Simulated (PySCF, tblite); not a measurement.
**C₂H₉F₃GeO₂Si₂, a small molecule taken as a stand-in for a surface group (Ge site with back bonds C[SiH3], OC, O[Si](F)(F)F): infrared bands and NMR shifts**

Aim: the infrared bands and NMR shifts of `C[O][GeH]([CH2][SiH3])[O][Si](F)(F)F`.

Programs: tblite 0.8.0 and PySCF 2.14.0. All values are calculated, for the isolated system unless a continuum is named. Atoms count from 0, parts from 1.

### 1 The system as given

19 atoms, charge 0, multiplicity 1; geometry: distance geometry start.

### 2 Relaxing the cluster with GFN2-xTB

The job: settings as JSON, then the geometry in Å.

```
{"job": {"kind": "relax", "xc": "GFN2-xTB", "basis": "xTB"}, "charge": 0, "multiplicity": 1}
Ge     0.096935    -0.225299    -0.020374
C     -1.054988     0.995471    -1.003844
Si    -1.589138     2.328032     0.177141
O     -0.807772    -1.550030     0.760908
C     -1.032902    -2.655039    -0.045241
O      1.495266    -0.740312    -0.969405
Si     2.918441    -0.064916    -0.274429
F      4.175106    -1.220536    -0.160887
F      2.639215     0.478576     1.302597
F      3.507225     1.235269    -1.132868
H      0.652559     0.607203     1.170018
H     -0.521668     1.425968    -1.871426
H     -1.939128     0.433917    -1.391065
H     -1.346051     1.863779     1.558434
H     -0.847158     3.559965    -0.157217
H     -2.997313     2.508287     0.026543
H     -2.113015    -2.844203    -0.117626
H     -0.665487    -3.541155     0.523309
H     -0.539274    -2.626697    -1.038645
```

Method: GFN2-xTB geometry optimisation, gas phase.

Launch:

```bash
$ OMP_NUM_THREADS=1 python cluster_run.py task.json out
```

This one command runs all jobs of the session in turn.

What it wrote:

```text
step      E/eV     max force
  0   -1001.31824    4.190
  1   -1002.08179    2.888
  2   -1002.44957    2.910
  3   -1002.57659    0.693
  4   -1002.60771    0.615
  5   -1002.70471    0.811
  6   -1002.75362    0.627
  7   -1002.79809    0.396
  8   -1002.82507    0.493
  9   -1002.86360    0.715
 10   -1002.88976    0.610
 11   -1002.90957    0.331
 12   -1002.92388    0.293
 13   -1002.94116    0.439
 14   -1002.96371    0.470
 15   -1002.98241    0.362
 16   -1002.99480    0.409
 17   -1003.00782    0.308
 18   -1003.02073    0.263
 19   -1003.03567    0.286
 20   -1003.05102    0.383
 21   -1003.06440    0.375
 22   -1003.07550    0.271
 23   -1003.08337    0.199
 24   -1003.08803    0.158
 25   -1003.09162    0.160
 26   -1003.09480    0.134
 27   -1003.09722    0.106
 28   -1003.09911    0.092
 29   -1003.10087    0.094
 30   -1003.10291    0.141
 31   -1003.10525    0.145
 32   -1003.10737    0.120
 33   -1003.10890    0.095
 34   -1003.11036    0.093
 35   -1003.11193    0.107
 36   -1003.11338    0.089
 37   -1003.11451    0.084
 38   -1003.11547    0.074
 39   -1003.11649    0.114
 40   -1003.11765    0.133
 41   -1003.11884    0.105
 42   -1003.11997    0.071
 43   -1003.12117    0.087
 44   -1003.12253    0.107
 45   -1003.12395    0.131
 46   -1003.12531    0.100
 47   -1003.12655    0.083
 48   -1003.12790    0.076
 49   -1003.12941    0.116
 50   -1003.13080    0.113
 51   -1003.13183    0.067
 52   -1003.13271    0.073
 53   -1003.13368    0.098
 54   -1003.13476    0.119
 55   -1003.13574    0.090
 56   -1003.13648    0.058
 57   -1003.13709    0.064
 58   -1003.13775    0.076
 59   -1003.13855    0.081
 60   -1003.13943    0.072
 61   -1003.14023    0.069
 62   -1003.14093    0.071
 63   -1003.14155    0.072
 64   -1003.14224    0.082
 65   -1003.14312    0.087
 66   -1003.14429    0.082
 67   -1003.14555    0.086
 68   -1003.14672    0.070
 69   -1003.14775    0.070
 70   -1003.14869    0.083
 71   -1003.14952    0.090
 72   -1003.15019    0.063
 73   -1003.15066    0.054
 74   -1003.15110    0.051
 75   -1003.15171    0.074
 76   -1003.15237    0.081
 77   -1003.15317    0.076
 78   -1003.15381    0.070
 79   -1003.15443    0.071
 80   -1003.15534    0.094
 81   -1003.15651    0.123
 82   -1003.15796    0.118
 83   -1003.15935    0.111
 84   -1003.16172    0.103
 85   -1003.16453    0.119
 86   -1003.16715    0.178
 87   -1003.16142    0.325
 88   -1003.17106    0.129
 89   -1003.17280    0.109
 90   -1003.17556    0.170
 91   -1003.17723    0.094
 92   -1003.17838    0.077
 93   -1003.18039    0.055
 94   -1003.18104    0.061
 95   -1003.18212    0.103
 96   -1003.18362    0.110
 97   -1003.18478    0.071
 98   -1003.18539    0.052
 99   -1003.18592    0.056
100   -1003.18645    0.060
101   -1003.18705    0.057
102   -1003.18771    0.056
103   -1003.18830    0.064
104   -1003.18888    0.058
105   -1003.18957    0.053
106   -1003.19036    0.064
107   -1003.19129    0.073
108   -1003.19225    0.068
109   -1003.19327    0.070
110   -1003.19412    0.066
111   -1003.19509    0.078
112   -1003.19603    0.088
113   -1003.19756    0.097
114   -1003.19882    0.090
115   -1003.20051    0.092
116   -1003.20181    0.088
117   -1003.20277    0.086
118   -1003.20360    0.096
119   -1003.20451    0.075
120   -1003.20551    0.058
121   -1003.20590    0.060
122   -1003.20620    0.060
123   -1003.20667    0.043
124   -1003.20702    0.060
125   -1003.20771    0.070
126   -1003.20839    0.060
127   -1003.20904    0.058
128   -1003.20965    0.051
129   -1003.21031    0.053
130   -1003.21091    0.057
131   -1003.21140    0.051
132   -1003.21187    0.044
133   -1003.21238    0.048
134   -1003.21299    0.055
135   -1003.21369    0.062
136   -1003.21443    0.068
137   -1003.21518    0.064
138   -1003.21599    0.065
139   -1003.21689    0.069
140   -1003.21788    0.094
141   -1003.21879    0.063
142   -1003.21953    0.066
143   -1003.22018    0.067
144   -1003.22109    0.077
145   -1003.22211    0.082
146   -1003.22325    0.091
147   -1003.22442    0.085
148   -1003.22560    0.067
149   -1003.22624    0.064
150   -1003.22658    0.046
151   -1003.22681    0.038
152   -1003.22706    0.031
153   -1003.22730    0.034
154   -1003.22747    0.028
155   -1003.22761    0.028
156   -1003.22775    0.034
157   -1003.22797    0.040
158   -1003.22828    0.038
159   -1003.22861    0.039
160   -1003.22891    0.049
161   -1003.22919    0.051
162   -1003.22951    0.042
163   -1003.22990    0.041
164   -1003.23032    0.045
165   -1003.23078    0.060
166   -1003.23135    0.071
167   -1003.23211    0.104
168   -1003.23317    0.110
169   -1003.23457    0.091
170   -1003.23632    0.101
171   -1003.23815    0.119
172   -1003.23666    0.255
173   -1003.24037    0.135
174   -1003.24092    0.074
175   -1003.24180    0.061
176   -1003.24222    0.056
177   -1003.24251    0.054
178   -1003.24283    0.041
179   -1003.24319    0.040
180   -1003.24345    0.034
181   -1003.24377    0.043
182   -1003.24416    0.055
183   -1003.24461    0.055
184   -1003.24508    0.051
185   -1003.24554    0.051
186   -1003.24597    0.057
187   -1003.24633    0.046
188   -1003.24667    0.036
189   -1003.24704    0.045
190   -1003.24734    0.049
191   -1003.24791    0.064
192   -1003.24858    0.069
193   -1003.24947    0.078
194   -1003.25052    0.117
195   -1003.25141    0.136
196   -1003.25019    0.211
197   -1003.25335    0.091
198   -1003.25438    0.069
199   -1003.25773    0.145
200   -1003.25959    0.107
201   -1003.25959    0.107
202   -1003.27230    0.100
203   -1003.28156    0.271
204   -1003.28975    0.264
205   -1003.29475    0.478
206   -1003.30003    0.222
207   -1003.30039    0.299
208   -1003.30409    0.307
209   -1003.30876    0.255
210   -1003.30620    0.192
211   -1003.31151    0.199
212   -1003.31022    0.392
213   -1003.31372    0.209
214   -1003.31421    0.111
215   -1003.31551    0.068
216   -1003.31617    0.077
217   -1003.31708    0.108
218   -1003.31880    0.076
219   -1003.31938    0.072
220   -1003.31895    0.249
221   -1003.32000    0.083
222   -1003.31830    0.227
223   -1003.32045    0.079
224   -1003.32034    0.109
225   -1003.32110    0.049
226   -1003.32128    0.053
227   -1003.32169    0.077
228   -1003.32225    0.111
229   -1003.32258    0.141
230   -1003.32351    0.060
231   -1003.32217    0.293
232   -1003.32429    0.112
233   -1003.32477    0.064
234   -1003.32584    0.077
235   -1003.32620    0.247
236   -1003.32732    0.112
237   -1003.32819    0.142
238   -1003.33010    0.097
239   -1003.33077    0.196
240   -1003.33248    0.091
241   -1003.33437    0.106
242   -1003.33517    0.174
243   -1003.33601    0.115
244   -1003.33742    0.090
245   -1003.33755    0.161
246   -1003.33876    0.082
247   -1003.33909    0.062
248   -1003.33976    0.063
249   -1003.33980    0.101
250   -1003.34048    0.052
251   -1003.34016    0.119
252   -1003.34080    0.046
253   -1003.33979    0.162
254   -1003.34107    0.029
255   -1003.34113    0.033
256   -1003.34124    0.027
257   -1003.34131    0.029
258   -1003.34137    0.015
259   -1003.34139    0.020
260   -1003.34144    0.015
261   -1003.34147    0.018
262   -1003.34149    0.013
263   -1003.34151    0.013
264   -1003.34154    0.009
265   -1003.34158    0.012
266   -1003.34160    0.009
267   -1003.34162    0.006
```

Along the way:

| step | energy from step 0 (eV) | largest force (eV/Å) |
| --- | --- | --- |
| 0 | 0.0000 | 4.1899 |
| 11 | -1.5913 | 0.3311 |
| 22 | -1.7573 | 0.2702 |
| 33 | -1.7907 | 0.0941 |
| 44 | -1.8043 | 0.1067 |
| 55 | -1.8175 | 0.0904 |
| 66 | -1.8261 | 0.0816 |
| 77 | -1.8349 | 0.0758 |
| 88 | -1.8528 | 0.1291 |
| 99 | -1.8677 | 0.0557 |
| 110 | -1.8759 | 0.0655 |
| 121 | -1.8877 | 0.0598 |
| 132 | -1.8936 | 0.0439 |
| 143 | -1.9019 | 0.0675 |
| 154 | -1.9092 | 0.0278 |
| 165 | -1.9125 | 0.0597 |
| 176 | -1.9240 | 0.0556 |
| 187 | -1.9281 | 0.0464 |
| 198 | -1.9361 | 0.0684 |
| 209 | -1.9905 | 0.2550 |
| 220 | -2.0007 | 0.2495 |
| 231 | -2.0039 | 0.2936 |
| 242 | -2.0169 | 0.1742 |
| 253 | -2.0216 | 0.1620 |
| 264 | -2.0233 | 0.0094 |
| 267 | -2.0234 | 0.0064 |

Distances of close pairs at the start and the end, largest changes first:

| bond | before (Å) | after (Å) | change (Å) |
| --- | --- | --- | --- |
| O5–Si6 | 1.722 | 1.570 | -0.152 |
| Si6–F7 | 1.711 | 1.588 | -0.123 |
| Si6–F8 | 1.691 | 1.580 | -0.111 |
| Si6–F9 | 1.666 | 1.579 | -0.087 |
| Ge0–H10 | 1.555 | 1.500 | -0.056 |
| C1–Si2 | 1.859 | 1.911 | +0.052 |
| Ge0–O5 | 1.767 | 1.814 | +0.047 |
| Si2–H15 | 1.428 | 1.468 | +0.040 |

### 3 Harmonic vibrations: GFN2-xTB

The job: settings as JSON, then the geometry in Å.

```
{"job": {"kind": "ir", "xc": "GFN2-xTB", "basis": "xTB"}, "charge": 0, "multiplicity": 1}
Ge    -0.564323    -0.039210     1.164072
C     -1.544723     0.249151    -0.525698
Si    -1.578243     2.078649    -1.075853
O     -0.188591    -1.691603     1.582845
C      0.446147    -2.681198     0.791445
O      1.031585     0.793076     0.940874
Si     2.171514     0.680826    -0.133146
F      1.700439     0.028921    -1.502053
F      3.393604    -0.210406     0.323184
F      2.724552     2.112910    -0.502333
H     -0.973616     0.491937     2.505369
H     -1.052802    -0.354112    -1.290989
H     -2.555919    -0.136878    -0.406007
H     -2.238058     2.862110    -0.025874
H     -0.229208     2.570570    -1.339456
H     -2.379024     2.099586    -2.305534
H     -0.172913    -2.965409    -0.062654
H      0.591843    -3.551194     1.432802
H      1.417736    -2.337725     0.429007
```

Level: GFN2-xTB harmonic vibrations, gas phase.

What it wrote:

```text
mode    cm-1     km/mol
  1      21.3      0.18
  2      39.7      0.06
  3      49.0      0.66
  4      54.8      1.70
  5      71.4      0.80
  6      87.0      0.69
  7      94.6      2.31
  8     106.6      2.23
  9     133.8      0.93
 10     163.4      3.62
 11     170.7      4.65
 12     192.4     33.35
 13     214.5      6.29
 14     236.3     38.16
 15     259.0     29.32
 16     309.4     94.79
 17     319.9     43.50
 18     429.9     87.52
 19     464.8     38.32
 20     490.7     16.45
 21     499.2     67.34
 22     603.9      4.02
 23     621.7    228.99
 24     636.0     98.65
 25     691.5    118.93
 26     736.3     79.65
 27     759.6    221.58
 28     770.6    205.83
 29     786.3    311.54
 30     798.6     32.20
 31     926.2    270.86
 32     959.1    277.09
 33     976.9      3.08
 34    1044.5    121.54
 35    1082.9     83.76
 36    1117.0    589.92
 37    1125.4      4.57
 38    1133.8     11.44
 39    1405.3      2.36
 40    1409.0      1.06
 41    1474.4      4.03
 42    1476.7      5.93
 43    1984.9    286.54
 44    2238.3    178.22
 45    2241.9    382.06
 46    2302.2    245.31
 47    2944.6     31.94
 48    2951.1      8.10
 49    2954.6     31.59
 50    2979.1     14.90
 51    2985.1     24.34
```

The strongest bands and the atoms that carry them:

| cm⁻¹ | km/mol | atoms |
| --- | --- | --- |
| 786 | 311.5 | H15 41 %, H14 30 %, H13 17 % |
| 926 | 270.9 | Si6 47 %, F7 30 %, F8 16 % |
| 959 | 277.1 | Si6 47 %, F9 30 %, F8 20 % |
| 1117 | 589.9 | O5 54 %, Si6 38 % |
| 1985 | 286.5 | H10 98 % |
| 2242 | 382.1 | H15 62 %, H13 33 % |

### 4 Nuclear shieldings: PBE0/pcSseg-1

Same as in step 3 but for these lines:

```diff
@@ -1,2 +1,2 @@
-{"job": {"kind": "ir", "xc": "GFN2-xTB", "basis": "xTB"}, "charge": 0, "multiplicity": 1}
+{"job": {"kind": "nmr", "xc": "PBE0", "basis": "pcSseg-1"}, "charge": 0, "multiplicity": 1}
 Ge    -0.564323    -0.039210     1.164072
```

With the program's defaults for keys left out, this is: GIAO PBE0/pcSseg-1 NMR shielding, non-relativistic, gas phase.

What it wrote:

```text
coarse grid: 79112 points
cycle   1  E = -3186.2339134153  dE =  3.894e-01  |g| = 1.538e+00  |ddm| = 4.163e+00
cycle   2  E = -3185.8580695219  dE =  3.758e-01  |g| = 2.134e+00  |ddm| = 2.132e+00
cycle   3  E = -3186.5329521833  dE = -6.749e-01  |g| = 2.541e-01  |ddm| = 1.461e+00
cycle   4  E = -3186.5430355281  dE = -1.008e-02  |g| = 9.880e-02  |ddm| = 2.297e-01
cycle   5  E = -3186.5446430714  dE = -1.608e-03  |g| = 1.642e-02  |ddm| = 7.241e-02
cycle   6  E = -3186.5446774014  dE = -3.433e-05  |g| = 6.600e-03  |ddm| = 1.235e-02
cycle   7  E = -3186.5446836986  dE = -6.297e-06  |g| = 1.951e-03  |ddm| = 4.820e-03
final grid: 164888 points
cycle   8  E = -3186.5446792349  dE =  1.018e-06  |g| = 3.225e-03  |ddm| = 3.487e-03
cycle   9  E = -3186.5446757062  dE =  3.529e-06  |g| = 5.545e-03  |ddm| = 5.128e-03
cycle  10  E = -3186.5446809935  dE = -5.287e-06  |g| = 2.731e-04  |ddm| = 3.274e-03
cycle  11  E = -3186.5446810040  dE = -1.049e-08  |g| = 4.275e-05  |ddm| = 1.694e-04
cycle  12  E = -3186.5446810043  dE = -3.010e-10  |g| = 8.729e-06  |ddm| = 3.191e-05
converged SCF energy = -3186.5446810043

GIAO shielding tensors (ppm)
atom      isotropic    diamagn.    paramagn.     s11        s22        s33       span
  0 Ge    1280.548    2758.759   -1478.211   1164.995   1275.547   1401.104    236.109
  1 C      188.407     261.248     -72.841    173.867    187.471    203.884     30.016
  2 Si     424.371     879.919    -455.548    399.409    417.896    455.808     56.399
  3 O      286.320     402.758    -116.438    194.700    322.392    341.867    147.167
  4 C      131.525     246.412    -114.887    104.957    106.055    183.565     78.608
  5 O      262.455     404.306    -141.851    238.492    258.622    290.249     51.757
  6 Si     448.145     881.474    -433.329    420.904    432.101    491.430     70.526
  7 F      338.958     473.948    -134.990    301.708    306.469    408.697    106.989
  8 F      340.845     467.645    -126.800    298.987    303.598    419.950    120.964
  9 F      342.166     467.585    -125.419    301.892    307.656    416.949    115.057
 10 H       26.296      29.567      -3.271     19.312     20.464     39.110     19.798
 11 H       30.634      36.162      -5.528     26.145     29.240     36.517     10.372
 12 H       31.538      31.753      -0.215     25.228     28.662     40.724     15.495
 13 H       27.689      28.803      -1.114     24.017     25.611     33.438      9.420
 14 H       27.619      30.253      -2.635     22.456     28.834     31.566      9.110
 15 H       27.477      28.278      -0.801     23.660     24.862     33.909     10.249
 16 H       27.872      31.569      -3.697     23.796     25.503     34.318     10.521
 17 H       27.548      28.240      -0.692     23.004     24.868     34.772     11.768
 18 H       27.798      32.353      -4.555     22.091     28.166     33.137     11.046
```

Wall time 1.8 min (1 thread of Arm Neoverse N1, shared host); peak memory 1.2 GiB.

The references, computed at this level on geometries of the same kind, shield at (ppm): ¹H TMS 31.72, ¹³C TMS 186.9, ²⁹Si TMS 349.2, ¹⁹F CFCl3 170.9, ¹⁷O H2O 336.1, ⁷³Ge GeMe4 1331. Their shielding less the atom's gives the shift. The references are single molecules in the gas phase, so shifts against H2O, NH3, PH3, H3PO4 or CFCl3 are not on the usual liquid scales and can be off by tens of ppm.

| atoms | environment | σ (ppm) | δ (ppm) |
| --- | --- | --- | --- |
| C4 | carbon bonded to O, 3 H | 131.5 | 55.4 |
| C1 | carbon bonded to Ge, Si, 2 H | 188.4 | -1.5 |
| H10 | hydrogen on a germanium bonded to C, 2 O | 26.30 | 5.42 |
| H15 | hydrogen on a silicon bonded to C | 27.48 | 4.24 |
| H17 | hydrogen on a carbon bonded to O | 27.55 | 4.17 |
| H14 | hydrogen on a silicon bonded to C | 27.62 | 4.10 |
| H13 | hydrogen on a silicon bonded to C | 27.69 | 4.03 |
| H18 | hydrogen on a carbon bonded to O | 27.80 | 3.92 |
| H16 | hydrogen on a carbon bonded to O | 27.87 | 3.84 |
| H11 | hydrogen on a carbon bonded to Ge, Si | 30.63 | 1.08 |
| H12 | hydrogen on a carbon bonded to Ge, Si | 31.54 | 0.18 |
| Ge0 | germanium bonded to C, 2 O, H | 1281 | 50 |
| Si2 | silicon bonded to C, 3 H | 424.4 | -75.2 |
| Si6 | silicon bonded to 3 F, O | 448.1 | -99.0 |
| O5 | oxygen bonded to Ge, Si | 262.5 | 73.6 |
| O3 | oxygen bonded to C, Ge | 286.3 | 49.8 |
| F7 | fluorine bonded to Si | 339.0 | -168.0 |
| F8 | fluorine bonded to Si | 340.8 | -169.9 |
| F9 | fluorine bonded to Si | 342.2 | -171.2 |

Charges from the same density, by scheme (e):

| atoms | Mulliken | IAO | Hirshfeld | ESP fit |
| --- | --- | --- | --- | --- |
| Ge0 | 1.12 | 1.17 | 0.53 | 0.75 |
| C1 | -0.83 | -0.81 | -0.23 | -0.61 |
| Si2 | 0.50 | 0.61 | 0.32 | 0.41 |
| O3 | -0.72 | -0.60 | -0.25 | -0.46 |
| C4 | -0.02 | -0.20 | -0.04 | -0.01 |
| O5 | -0.81 | -0.86 | -0.33 | -0.57 |
| Si6 | 1.47 | 1.90 | 0.60 | 1.20 |
| F7 | -0.42 | -0.53 | -0.19 | -0.34 |
| F8 | -0.40 | -0.52 | -0.19 | -0.32 |
| F9 | -0.40 | -0.52 | -0.19 | -0.33 |

Mayer bond orders: Ge0–C1 0.97, C1–Si2 0.87, Ge0–O3 0.89, O3–C4 0.89, Ge0–O5 0.61, O5–Si6 1.14, Si6–F7 0.91, Si6–F8 0.97, Si6–F9 0.98.

### 5 Shielding tensors: KT2/6-31G in dimethylsulfoxide

Same as in step 4 but for these lines:

```diff
@@ -1,2 +1,2 @@
-{"job": {"kind": "nmr", "xc": "PBE0", "basis": "pcSseg-1"}, "charge": 0, "multiplicity": 1}
+{"job": {"kind": "nmr", "xc": "KT2", "basis": "6-31G", "pop": true, "solvent": "dimethylsulfoxide", "scf": {"aux": "def2-universal-jkfit"}}, "charge": 0, "multiplicity": 1}
 Ge    -0.564323    -0.039210     1.164072
```

Level: GIAO KT2/6-31G NMR shielding, non-relativistic, IEF-PCM dimethylsulfoxide.

What it wrote:

```text
final grid: 164888 points
cycle   1  E = -3207.7204732922  dE =  9.264e-01  |g| = 1.583e+00  |ddm| = 4.162e+00
cycle   2  E = -3206.4566482046  dE =  1.264e+00  |g| = 2.934e+00  |ddm| = 4.288e+00
cycle   3  E = -3208.1580032195  dE = -1.701e+00  |g| = 4.894e-01  |ddm| = 3.278e+00
cycle   4  E = -3208.2048160504  dE = -4.681e-02  |g| = 1.102e-01  |ddm| = 5.488e-01
cycle   5  E = -3208.2068718154  dE = -2.056e-03  |g| = 4.102e-02  |ddm| = 1.118e-01
cycle   6  E = -3208.2070598945  dE = -1.881e-04  |g| = 2.031e-02  |ddm| = 4.410e-02
cycle   7  E = -3208.2071354488  dE = -7.555e-05  |g| = 4.260e-03  |ddm| = 1.721e-02
cycle   8  E = -3208.2071389735  dE = -3.525e-06  |g| = 1.228e-03  |ddm| = 4.763e-03
cycle   9  E = -3208.2071393398  dE = -3.663e-07  |g| = 2.797e-04  |ddm| = 1.489e-03
cycle  10  E = -3208.2071393586  dE = -1.873e-08  |g| = 7.609e-05  |ddm| = 4.458e-04
cycle  11  E = -3208.2071393603  dE = -1.719e-09  |g| = 2.206e-05  |ddm| = 1.650e-04
cycle  12  E = -3208.2071393604  dE = -1.237e-10  |g| = 6.452e-06  |ddm| = 3.199e-05
converged SCF energy = -3208.2071393604

GIAO shielding tensors (ppm)
atom      isotropic    diamagn.    paramagn.     s11        s22        s33       span
  0 Ge    1571.436    2750.718   -1179.282   1461.066   1566.207   1687.036    225.970
  1 C      196.740     255.980     -59.240    178.210    195.644    216.367     38.156
  2 Si     496.462     882.409    -385.947    472.007    488.735    528.645     56.639
  3 O      259.688     395.147    -135.459    159.771    295.760    323.532    163.762
  4 C      147.201     245.171     -97.970    120.361    123.696    197.546     77.185
  5 O      265.908     407.156    -141.247    250.782    256.055    290.889     40.106
  6 Si     464.933     878.304    -413.370    444.164    451.887    498.748     54.584
  7 F      343.169     474.973    -131.805    301.369    316.057    412.081    110.712
  8 F      345.022     472.380    -127.358    302.376    314.021    418.668    116.292
  9 F      349.798     472.811    -123.014    310.759    322.134    416.500    105.742
 10 H       26.325      29.924      -3.599     19.067     20.346     39.562     20.495
 11 H       31.753      32.539      -0.786     26.770     30.369     38.120     11.350
 12 H       32.264      30.805       1.460     24.618     29.561     42.614     17.997
 13 H       29.245      29.299      -0.053     25.389     27.120     35.227      9.838
 14 H       29.559      30.246      -0.687     24.075     31.036     33.567      9.493
 15 H       29.151      29.213      -0.062     24.982     26.522     35.950     10.968
 16 H       28.613      29.112      -0.499     24.405     26.398     35.035     10.631
 17 H       28.500      29.093      -0.593     23.758     25.935     35.807     12.049
 18 H       28.990      29.483      -0.493     22.906     29.717     34.347     11.441
```

It took 46 s on 1 thread of Arm Neoverse N1, shared host; peak memory 0.78 GiB.

In short: σ C4 147.2, C1 196.7, Ge0 1571, Si6 464.9, H10 26.33, H17 28.50 ppm.

(Part 1 of 2 ends here.)
